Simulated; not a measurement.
# Ta2H: what a guessed cell relaxes into, part 2 of 2

Aim: relax a trial structure of Ta2H and see where it ends.

DFT PBE, scalar-relativistic, plane waves, PAW. Earlier steps stand in the parts before.

## (4) Relaxation on the finer mesh

The end of the coarse run is made exact in the group found at a tolerance of 0.06 Å and reduced to its primitive cell.

Input file input.yaml:

```yaml
crystal:
  lattice:
    - [0.0, 3.0355653543, 3.0355653543]
    - [3.0355653543, 0.0, 3.0355653543]
    - [3.0355653543, 3.0355653543, 0.0]
  atoms:
    - { symbol: Ta, position: [0.25, 0.25, 0.25] }
    - { symbol: Ta, position: [0.0, 0.0, 0.0] }
    - { symbol: H, position: [0.75, 0.75, 0.75] }
basis:
  ecutwfc: 420
kpoints:
  mp_grid: { grid: [14, 14, 14] }
hamiltonian:
  xc: pbe
scf:
  occupations: { method: gaussian, width: 0.1 }
output:
  forces: true
  stress: true
  eigenvalues: true
relax:
  adjacent_minimum: "off"
  f_tol: 0.01
  max_steps: 80
  cell: { stress_tol: 0.05 }
```

On the command line:

```sh
dft run input.yaml --threads 1 --pin off --max-ram 2560MiB --backend cpu --events-out ev --progress --plain --runs-dir out
```

What it wrote:

```text
Warning: RAYON_NUM_THREADS=1 ignored (pool sized by the plan → 1); use --threads N
Engine: dft, x86_64-unknown-linux-gnu
Pseudopotentials: kind: paw
Pseudopotential: Ta, paw, valence charge 13, recommended cutoff 420 eV (normal), Ta.paw
Pseudopotential: H, paw, valence charge 1, recommended cutoff 420 eV (normal), H.paw
Functional definition: PBE
  parameter kappa = 0.804
  parameter beta = 0.06672455060314922
  exchange = pbe_x(kappa = kappa, mu = beta*pi^2/3)
  correlation = pbe_c(beta = beta)
Crystal: 3 atoms, lattice volume = 55.943 Å³
Basis set: ecut = 420 eV, 1067 PW (Γ), exchange–correlation on 60×60×60 points (8 copies of the dense FFT grid, shifted against one another)
Bands: 18, of which v1, the nominal top of the filled ones, is band 14 counted from 1 (13 counted from 0)
Symmetry: 24 space group operations
Space group: F-43m (ITA 216), of the structure as read, at distance tolerance 3.8e-5 Å
k-points: 104 of 2744 (time reversal used)
Non-local potential: Ta, projectors of the file, l = 0: 3, l = 1: 2, l = 2: 2, l = 3: 1
Non-local potential: H, projectors of the file, l = 0: 2, l = 1: 1
PAW form: soft (Blöchl's): semilocal exchange-correlation on the pseudo side does not see the compensation charge
PAW one-centre angular grid: Ta, 590 points (default); XC on 64 Gauss nodes
PAW one-centre angular grid: H, 110 points (default); XC on 64 Gauss nodes
Initial density: superposition of atomic densities (neutral atoms: chi_scale 0, normalization atom), corrected by the library's trained network
Initial wavefunctions: pseudopotential atomic-orbital guess
Functional: x = pbe(κ = 0.804, μ = 0.2195149727645171), c = pbe(β = 0.06672455060314922)
SCF iter   1: F=—  HF=-19874.309836 eV  |F-HF|=—  |Δ(HF+E_count)|=         —  Δρ=7.87e-3  dr2=5.43e-2  ethr=1.77e-3  ⟨swp⟩=5.0  Hψ=9032  notcnv=0
preconditioner: auto → Kerker (q_TF=auto, 2.416 Å⁻¹)  [metal: Δε(μ)=0.005 eV  Ē_g=3.736 eV  σ=0.100 eV  W_gap=0.03  n_scr=14 (ndim 8)  ℏωp=16.5 eV  f_vac=0.002  D(μ)=4.02/eV (n_scr^D=58)]
SCF iter   2: F=—  HF=-19874.300462 eV  |F-HF|=—  |Δ(HF+E_count)|=   9.37e-3  Δρ=3.75e-3  dr2=1.36e-2  ethr=2.01e-4  ⟨swp⟩=1.0  Hψ=2704  notcnv=0
SCF iter   3: F=—  HF=-19874.298087 eV  |F-HF|=—  |Δ(HF+E_count)|=   2.38e-3  Δρ=9.64e-4  dr2=9.18e-4  ethr=5.02e-5  ⟨swp⟩=2.0  Hψ=2364  notcnv=0
SCF iter   4: F=—  HF=-19874.298083 eV  |F-HF|=—  |Δ(HF+E_count)|=   3.63e-6  Δρ=4.92e-4  dr2=2.84e-4  ethr=3.40e-6  ⟨swp⟩=2.0  Hψ=2379  notcnv=0
SCF iter   5: F=—  HF=-19874.298099 eV  |F-HF|=—  |Δ(HF+E_count)|=   1.54e-5  Δρ=1.52e-4  dr2=1.90e-5  ethr=1.05e-6  ⟨swp⟩=2.0  Hψ=2354  notcnv=0
SCF iter   6: F=—  HF=-19874.298106 eV  |F-HF|=—  |Δ(HF+E_count)|=   7.94e-6  Δρ=4.41e-5  dr2=1.40e-6  ethr=7.04e-8  ⟨swp⟩=2.2  Hψ=2328  notcnv=0
SCF iter   7: F=-19874.298107 eV  HF=-19874.298107 eV  |F-HF|=1.27e-8  |Δ(HF+E_count)|=   5.14e-7  Δρ=7.56e-6  dr2=2.92e-8  ethr=3.70e-10  ⟨swp⟩=3.5  Hψ=7487  notcnv=0
SCF 1 converged in 7 iterations: F = -19874.298107 eV  dr2 = 2.92e-8
relax step   1: F+E_penalty+E_count = -19874.29810700 eV  Δ(F+E_penalty+E_count) = +0.000e0 eV  max|allowed force component| = 1.604e-16 eV/Å  Δτ_max = 0.0000 Å  P = +0.183 GPa  Ω = 55.943 Å³  (7 SCF iters, dr2 threshold 1.00e-7 eV, accepted)
Crystal: 3 atoms, lattice volume = 56.157 Å³
Initial density: handed on by an earlier stage of this run
Initial wavefunctions: those handed on with the density
iter 1 solved again at ethr=1.94e-7 eV; its pass at ethr=3.10e-3 eV (dr2=5.24e-5 eV) is discarded
SCF iter   1: F=—  HF=-19874.298070 eV  |F-HF|=—  |Δ(HF+E_count)|=         —  Δρ=2.04e-4  dr2=5.24e-5  ethr=1.94e-7  ⟨swp⟩=2.0  Hψ=10946  notcnv=0
preconditioner: auto → Kerker (q_TF=auto, 2.415 Å⁻¹)  [metal: Δε(μ)=0.008 eV  Ē_g=3.708 eV  σ=0.100 eV  W_gap=0.05  n_scr=14 (ndim 8)  ℏωp=16.4 eV  f_vac=0.000  D(μ)=4.00/eV (n_scr^D=58)]
SCF iter   2: F=—  HF=-19874.298061 eV  |F-HF|=—  |Δ(HF+E_count)|=   9.53e-6  Δρ=1.08e-4  dr2=1.55e-5  ethr=1.94e-7  ⟨swp⟩=1.0  Hψ=1874  notcnv=0
SCF iter   3: F=—  HF=-19874.298057 eV  |F-HF|=—  |Δ(HF+E_count)|=   4.09e-6  Δρ=4.38e-5  dr2=2.31e-6  ethr=5.73e-8  ⟨swp⟩=2.0  Hψ=2369  notcnv=0
SCF iter   4: F=—  HF=-19874.298056 eV  |F-HF|=—  |Δ(HF+E_count)|=   3.13e-7  Δρ=1.90e-5  dr2=3.35e-7  ethr=8.56e-9  ⟨swp⟩=2.0  Hψ=2346  notcnv=0
SCF iter   5: F=-19874.298056 eV  HF=-19874.298056 eV  |F-HF|=5.53e-9  |Δ(HF+E_count)|=   2.22e-8  Δρ=5.57e-6  dr2=2.44e-8  ethr=3.11e-10  ⟨swp⟩=4.1  Hψ=5767  notcnv=0
SCF 2 converged in 5 iterations: F = -19874.298056 eV  dr2 = 2.44e-8
relax step   2: F+E_penalty+E_count = -19874.29805638 eV  Δ(F+E_penalty+E_count) = +5.062e-5 eV  max|allowed force component| = 1.416e-16 eV/Å  Δτ_max = 0.0000 Å  P = -0.142 GPa  Ω = 56.157 Å³  energy of the carried Pulay correction = -7.738e-5 eV  (5 SCF iters, dr2 threshold 8.40e-8 eV, accepted)
Crystal: 3 atoms, lattice volume = 56.063 Å³
iter 1 solved again at ethr=3.84e-8 eV; its pass at ethr=3.10e-3 eV (dr2=1.04e-5 eV) is discarded
SCF iter   1: F=—  HF=-19874.298135 eV  |F-HF|=—  |Δ(HF+E_count)|=         —  Δρ=9.16e-5  dr2=1.05e-5  ethr=3.84e-8  ⟨swp⟩=2.0  Hψ=10965  notcnv=0
preconditioner: auto → Kerker (q_TF=auto, 2.415 Å⁻¹)  [metal: Δε(μ)=0.007 eV  Ē_g=3.713 eV  σ=0.100 eV  W_gap=0.04  n_scr=14 (ndim 8)  ℏωp=16.4 eV  f_vac=0.000  D(μ)=3.99/eV (n_scr^D=58)]
SCF iter   2: F=—  HF=-19874.298133 eV  |F-HF|=—  |Δ(HF+E_count)|=   1.99e-6  Δρ=4.82e-5  dr2=3.02e-6  ethr=3.84e-8  ⟨swp⟩=1.0  Hψ=1874  notcnv=0
SCF iter   3: F=—  HF=-19874.298132 eV  |F-HF|=—  |Δ(HF+E_count)|=   8.15e-7  Δρ=1.92e-5  dr2=4.16e-7  ethr=1.12e-8  ⟨swp⟩=2.0  Hψ=2379  notcnv=0
SCF iter   4: F=—  HF=-19874.298132 eV  |F-HF|=—  |Δ(HF+E_count)|=   6.10e-8  Δρ=8.03e-6  dr2=5.34e-8  ethr=1.54e-9  ⟨swp⟩=2.0  Hψ=2353  notcnv=0
SCF iter   5: F=-19874.298132 eV  HF=-19874.298132 eV  |F-HF|=1.01e-9  |Δ(HF+E_count)|=   2.24e-9  Δρ=2.23e-6  dr2=3.70e-9  ethr=1.88e-10  ⟨swp⟩=4.0  Hψ=5741  notcnv=0
SCF 3 converged in 5 iterations: F = -19874.298132 eV  dr2 = 3.70e-9
relax step   3: F+E_penalty+E_count = -19874.29813199 eV  Δ(F+E_penalty+E_count) = -7.560e-5 eV  max|allowed force component| = 8.216e-17 eV/Å  Δτ_max = 0.0000 Å  P = -0.000 GPa  Ω = 56.063 Å³  energy of the carried Pulay correction = -4.350e-5 eV  (5 SCF iters, dr2 threshold 5.07e-8 eV, accepted)
Initial wavefunctions: pseudopotential atomic-orbital guess (no wavefunctions were taken with the density)
iter 1 solved again at ethr=1.21e-7 eV; its pass at ethr=3.10e-3 eV (dr2=3.25e-5 eV) is discarded
SCF iter   1: F=—  HF=-19874.298177 eV  |F-HF|=—  |Δ(HF+E_count)|=         —  Δρ=4.55e-6  dr2=5.37e-9  ethr=1.21e-7  ⟨swp⟩=3.2  Hψ=13178  notcnv=0
eigensolver tolerance schedule: the retry pair's looser diagonalisation over-reported the residual by 6056.60 of it (diagonalisation noise at 0.31 of the residual, at the tolerance the schedule requests for it); recorded, not acted on — ethr = c·dr2/N_el stays at c = 1.0e-1
SCF iter   2: F=—  HF=-19874.298178 eV  |F-HF|=—  |Δ(HF+E_count)|=   3.22e-7  Δρ=2.57e-6  dr2=2.31e-9  ethr=1.99e-11  ⟨swp⟩=3.0  Hψ=3800  notcnv=0
SCF iter   3: F=—  HF=-19874.298178 eV  |F-HF|=—  |Δ(HF+E_count)|=   1.98e-9  Δρ=7.19e-7  dr2=5.34e-10  ethr=8.57e-12  ⟨swp⟩=2.1  Hψ=2404  notcnv=0
SCF iter   4: F=—  HF=-19874.298178 eV  |F-HF|=—  |Δ(HF+E_count)|=  6.91e-11  Δρ=3.98e-7  dr2=1.39e-10  ethr=1.98e-12  ⟨swp⟩=2.0  Hψ=2365  notcnv=0
SCF iter   5: F=-19874.298178 eV  HF=-19874.298178 eV  |F-HF|=3.64e-12  |Δ(HF+E_count)|=  2.91e-11  Δρ=1.04e-7  dr2=9.44e-12  ethr=1.00e-12  ⟨swp⟩=4.9  Hψ=8700  notcnv=0
SCF 4 converged in 5 iterations: F = -19874.298178 eV  dr2 = 9.44e-12
relax step   4: F+E_penalty+E_count = -19874.29817777 eV  Δ(F+E_penalty+E_count) = -4.578e-5 eV  max|allowed force component| = 1.173e-16 eV/Å  Δτ_max = 0.0000 Å  P = +0.001 GPa  Ω = 56.063 Å³  stress off target by 5.46e-4 GPa  SCF on the basis re-selected at this cell (its energy is not comparable with the rows above)  (5 SCF iters)
basis re-selected at this cell: Δ(F+E_penalty+E_count) = -4.578e-5 eV, ΔP = +0.001 GPa vs the last step (what re-selecting the basis moved, of the pressure what is left beyond the Pulay correction that the steps carried, after the strain that the cell walked since its last selection, with what the two solves' SCF thresholds leave and, on support functions, any second-order correction that the steps lacked; it is no measure of the basis error at this ecutwfc). This SCF's stress stands 5.46e-4 GPa from its target on what of the cell is left free (relax.cell.stress_tol is 5.00e-2 GPa) and its largest allowed force component is 1.17e-16 eV/Å (relax.f_tol is 1.00e-2 eV/Å): within both
SCF converged after 5 iterations
Free energy (F): -19874.298178 eV
Harris-Foulkes:  -19874.298178 eV  (|F-HF|=3.64e-12)
Internal energy: -19874.278229 eV  (E = F + TS)
E sigma→0 (E₀):  -19874.288204 eV
Entropy (-TS):   -0.019948 eV (-6.649 meV/atom)
Fermi energy:    11.026891 eV
--- Per-component energies (eV) ---
  E_band       = -395.505059
  E_kinetic    = 738.606323
  E_local      = -1854.284608  (includes V_loc(G=0)·N_el)
  E_nonlocal   = 35.550819
  E_hartree    = 661.410195
  E_xc         = -440.547468
  E_vxc        = -412.740882  (∫ρ·V_xc dr)
  E_paw        = -16793.603139  (= ΣΔE_a)
  E_vpaw       = -225.456524  (= ΣTr[D̂ρ^β])
  E_aug_tail   = -0.000479  (compensation charges beyond the density's cutoff)
  E_ewald      = -2221.409871
  E_smearing   = -0.019948  (= −TS)
  E_closure    = 0.000000  (closes the sum)
  Σ components = -19874.298178   (vs F -19874.298178, Δ=0.00e0)
--- Forces (eV/Å), atoms counted from 1 ---
  atom   1  Ta     0.00000000     0.00000000    -0.00000000
  atom   2  Ta    -0.00000000    -0.00000000     0.00000000
  atom   3  H      0.00000000     0.00000000     0.00000000
  max |Σ_I F_I| component: 1.20e-16 eV/Å
--- Stress (GPa, compression-positive) ---
        0.000546       0.000000       0.000000
        0.000000       0.000546      -0.000000
        0.000000      -0.000000       0.000546
  P = ⅓ Tr σ = 0.0005 GPa (0.005 kbar)
--- Band table (eV; the first three rows and the last of 104) ---
  k-point 0: bands = ["-56.2314", "-55.9479", "-23.1032", "-23.1032", "-23.1032", "-22.2717", "-22.2717", "-22.2717", "4.1097", "9.9275", "9.9275", "10.5865", "10.5865", "10.5865", "12.7376", "12.8185", "12.8185", "12.8185"]
  k-point 1: bands = ["-56.2290", "-55.9504", "-23.1082", "-23.1082", "-23.1026", "-22.2731", "-22.2664", "-22.2664", "4.1878", "9.8580", "9.8580", "10.5113", "10.7001", "10.7001", "12.1469", "12.8042", "12.8042", "13.3741"]
  k-point 2: bands = ["-56.2219", "-55.9578", "-23.1220", "-23.1220", "-23.1008", "-22.2768", "-22.2519", "-22.2519", "4.4170", "9.7470", "9.7470", "10.3135", "10.9161", "10.9161", "11.4931", "12.7917", "12.7917", "13.9332"]
  k-point 103: bands = ["-56.1264", "-56.0554", "-23.2895", "-23.2893", "-22.7260", "-22.6627", "-22.0791", "-22.0785", "6.6404", "8.8704", "9.6175", "9.7123", "11.0888", "11.4111", "11.5463", "11.9365", "13.6295", "15.2421"]
--- Relaxed structure (3 steps of the walk, 3 accepted, 1 SCFs on fresh bases) ---
  F+E_penalty+E_count = -19874.29817777 eV   max|allowed force component| = 1.173e-16 eV/Å   (the final SCF, on the basis selected at the relaxed cell)
  cell:  # Å, volume = 56.0635 Å³
    - [-2.2419636944740594e-33, 3.037735412276881, 3.037735412276881]
    - [3.037735412276881, 2.522209156283317e-33, 3.037735412276881]
    - [3.037735412276881, 3.037735412276881, -2.9807926392439203e-33]
  atoms:
    - { symbol: Ta, position: [0.25, 0.25, 0.25] }
    - { symbol: Ta, position: [1.2750785293406382e-33, -8.32722329113271e-34, -1.3808210473232756e-33] }
    - { symbol: H, position: [0.7499999999999999, 0.7499999999999999, 0.7499999999999999] }
```

Wall time 28 s (1 thread of Intel Xeon 6975P-C (Granite Rapids), shared host); peak memory 0.46 GiB.

The steps of the relaxation:

```
step  energy from step 1 (eV/cell)  largest force component (eV/Å)  pressure (GPa)  volume (Å³)
   1                        0.0000                          0.0000            0.18        55.94
   2                        0.0001                          0.0000           -0.14        56.16
   3                        0.0000                          0.0000            0.00        56.06
   4                       -0.0001                          0.0000            0.00        56.06
```

Step 1 is the start. Step 4 repeats the geometry before it on a plane-wave basis chosen anew for that cell, so its energy need not be comparable with the rows above.

Lengths and angles in the start's conventional setting:

|  | before | after | change |
| --- | --- | --- | --- |
| a (Å) | 6.071 | 6.075 | +0.1 % |
| b (Å) | 6.071 | 6.075 | +0.1 % |
| c (Å) | 6.071 | 6.075 | +0.1 % |
| volume (Å³/atom) | 18.65 | 18.69 | +0.2 % |
| shortest distance (Å) | 2.629 | 2.631 | +0.1 % |
| space group (0.01 Å) | F-43m | F-43m | same |

Forces and stress were held to the start's 24 operations: a distortion of lower symmetry was not tested.

## (5) Outcome

This closing draws on all 2 parts. Changes of volume or cell count from the first structure of part 1.

```
                                                              quantity                                                                      value
                                symmetry at the end (tolerance 0.05 Å)                                                space group F-43m (No. 216)
                                                     conventional cell  a = 6.075 Å, b = 6.075 Å, c = 6.075 Å, α = 90.00°, β = 90.00°, γ = 90.00°
                                                                volume                                                              18.69 Å³/atom
energy over the elements (uncorrected; H, N, O, F and Cl as molecules)                                                              +2.03 eV/atom
                                                       gap on the mesh                                                               none (metal)
```

What this shows: The space group F-43m (No. 216) is kept, and the volume per atom grows by 37.1 % from the first guess. The formation energy is positive, so the separate elements lie lower. No finished test with a distortion of lower symmetry is shown, so the end may be a saddle point. The runs treat Ta without spin-orbit coupling.
